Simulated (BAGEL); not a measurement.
# HF/6-31G(d) (density fitting with qzvpp-jkfit, spherical functions) run of AlF3 (SMILES [F][Al]([F])[F])

What is the energy change on altering one bond length of AlF3 at HF/6-31G* (density fitting with qzvpp-jkfit, spherical functions)? 

The results are computed with BAGEL 1.2.2.

1 further run of the same task is left out (set aside as unsound or not needed).

### 1 The structure to begin with

The species is AlF3 (4 atoms), meant as a singlet with charge 0. SMILES: `[F][Al]([F])[F]`. The shape comes from GFN2-xTB, which is rough for such elements, and wasn't checked as a minimum.

Bond lengths: Al1–F2 1.631 Å, Al1–F3 1.631 Å, Al1–F4 1.631 Å. Angles: F2–Al1–F3 120.0°, F2–Al1–F4 120.0°, F3–Al1–F4 120.0°.

### 2 The energy at HF/6-31G(d) (density fitting with qzvpp-jkfit, spherical functions)

File calc.json:

```json
{ "bagel" : [

{
  "title" : "molecule",
  "basis" : "6-31gs.json",
  "df_basis" : "qzvpp-jkfit",
  "angstrom" : true,
  "geometry" : [
    { "atom" : "Al", "xyz" : [   -0.000200,   -0.000290,   -0.001260 ] },
    { "atom" : "F", "xyz" : [    1.630840,   -0.027090,    0.013490 ] },
    { "atom" : "F", "xyz" : [   -0.791540,    1.425990,   -0.016640 ] },
    { "atom" : "F", "xyz" : [   -0.839100,   -1.398610,    0.004400 ] }
  ]
},
{
  "title" : "hf"
},
{
  "title" : "print",
  "file" : "orbitals.molden",
  "orbitals" : true
}

]}
```

The basis set 6-31G* is read from a file made from the Basis Set Exchange's data (not shown).

Started as:

```
BAGEL_NUM_THREADS=1 BAGEL calc.json > calc.out
```

The log of the run:

```text
* using 1 threads per process

  ===============================================================
  ===============================================================

  *** Geometry ***

  { "atom" : "Al", "xyz" : [     -0.000378,     -0.000548,     -0.002381 ] },
  { "atom" : "F", "xyz" : [      3.081841,     -0.051193,      0.025492 ] },
  { "atom" : "F", "xyz" : [     -1.495794,      2.694731,     -0.031445 ] },
  { "atom" : "F", "xyz" : [     -1.585669,     -2.642990,      0.008315 ] },

  Number of auxiliary basis functions:      359

  Since a DF basis is specified, we compute 2- and 3-index integrals:
    o Being stored without compression. Storage requirement is 0.010 GB

  Number of basis functions:       60
  Number of electrons      :       40

    * METHOD: MOLECULE                             0.09

  *** RHF ***

  === Nuclear Repulsion ===
   159.3952553357

      * DIIS with orbital gradients will be used.

  === RHF iteration (6-31gs.json) ===
      0       -540.13727745          0.03368477           0.02
      1       -540.32475124          0.02202107           0.02
      2       -540.44433725          0.00063148           0.02
      3       -540.44455393          0.00011500           0.02
      4       -540.44456277          0.00002730           0.02
      5       -540.44456331          0.00000411           0.02
      6       -540.44456332          0.00000089           0.02
      7       -540.44456332          0.00000037           0.02
      8       -540.44456332          0.00000006           0.02
      9       -540.44456332          0.00000002           0.02
     10       -540.44456332          0.00000000           0.02
    * SCF iteration converged.

    * Permanent dipole moment:
           (    0.001082,     0.001522,     0.005912) a.u.

    * METHOD: HF                                   0.31

    * METHOD: PRINT                                0.01

  ===============================================================
```

Wall time 0.56 s (1 thread of Arm Neoverse V2, shared host).

### 3 The distorted shape

File hf.json:

```json
{ "bagel": [

{
  "title": "molecule",
  "basis": "6-31gs.json",
  "df_basis": "qzvpp-jkfit",
  "angstrom": true,
  "geometry": [
    { "atom": "Al", "xyz": [       0.125650,       0.209483,      -0.002109 ] },
    { "atom": "F", "xyz": [       1.756690,       0.182683,       0.012641 ] },
    { "atom": "F", "xyz": [      -0.665690,       1.635763,      -0.017489 ] },
    { "atom": "F", "xyz": [      -0.839100,      -1.398610,       0.004400 ] }
  ]
},

{
  "title": "hf"
},

{
  "title": "print",
  "file": "orbitals.molden",
  "orbitals": true
}

]}
```

The basis set 6-31G* is read from a file made from the Basis Set Exchange's data (not shown).

Started as:

```
BAGEL_NUM_THREADS=1 BAGEL hf.json > hf.out
```

The log of the run:

```text
* using 1 threads per process

  ===============================================================
  ===============================================================

  *** Geometry ***

  { "atom" : "Al", "xyz" : [      0.237444,      0.395865,     -0.003985 ] },
  { "atom" : "F", "xyz" : [      3.319663,      0.345221,      0.023888 ] },
  { "atom" : "F", "xyz" : [     -1.257972,      3.091144,     -0.033049 ] },
  { "atom" : "F", "xyz" : [     -1.585669,     -2.642990,      0.008315 ] },

  Number of auxiliary basis functions:      359

  Since a DF basis is specified, we compute 2- and 3-index integrals:
    o Being stored without compression. Storage requirement is 0.010 GB

  Number of basis functions:       60
  Number of electrons      :       40

    * METHOD: MOLECULE                             0.09

  *** RHF ***

  === Nuclear Repulsion ===
   152.3026875558

      * DIIS with orbital gradients will be used.

  === RHF iteration (6-31gs.json) ===
      0       -540.09048594          0.03428459           0.02
      1       -540.27749022          0.02336077           0.02
      2       -540.41493935          0.00081607           0.02
      3       -540.41520899          0.00037554           0.02
      4       -540.41525419          0.00008372           0.02
      5       -540.41525847          0.00002091           0.02
      6       -540.41525884          0.00000368           0.02
      7       -540.41525885          0.00000092           0.02
      8       -540.41525885          0.00000031           0.02
      9       -540.41525885          0.00000014           0.02
     10       -540.41525885          0.00000005           0.02
     11       -540.41525885          0.00000001           0.02
     12       -540.41525885          0.00000000           0.02
    * SCF iteration converged.

    * Permanent dipole moment:
           (   -0.191210,    -0.318993,     0.007140) a.u.

    * METHOD: HF                                   0.35

    * METHOD: PRINT                                0.01

  ===============================================================
```

Run time: 0.6 s. Hardware: 1 thread of Arm Neoverse V2, shared host.

### 4 Outcome

At HF/6-31G* (density fitting with qzvpp-jkfit, spherical functions):

| quantity | value |
| --- | --- |
| first shape: total energy | -540.44456 Eh |
| first shape: dipole moment | 0.02 D |
| first shape: HOMO energy | -16.91 eV |
| first shape: LUMO energy | 1.75 eV |
| first shape: HOMO–LUMO gap | 18.66 eV |
| distorted shape: total energy | -540.41526 Eh |
| distorted shape: dipole moment | 0.95 D |
| distorted shape: HOMO energy | -16.04 eV |
| distorted shape: LUMO energy | 1.30 eV |
| distorted shape: HOMO–LUMO gap | 17.34 eV |
| energy change with the Al1–F4 bond stretched from 1.631 to 1.875 Å | 0.797 eV |

With the Al1–F4 bond stretched from 1.631 to 1.875 Å the energy rises by 0.80 eV (18.4 kcal/mol). The first shape isn't relaxed at this level, so the change isn't measured from a minimum.
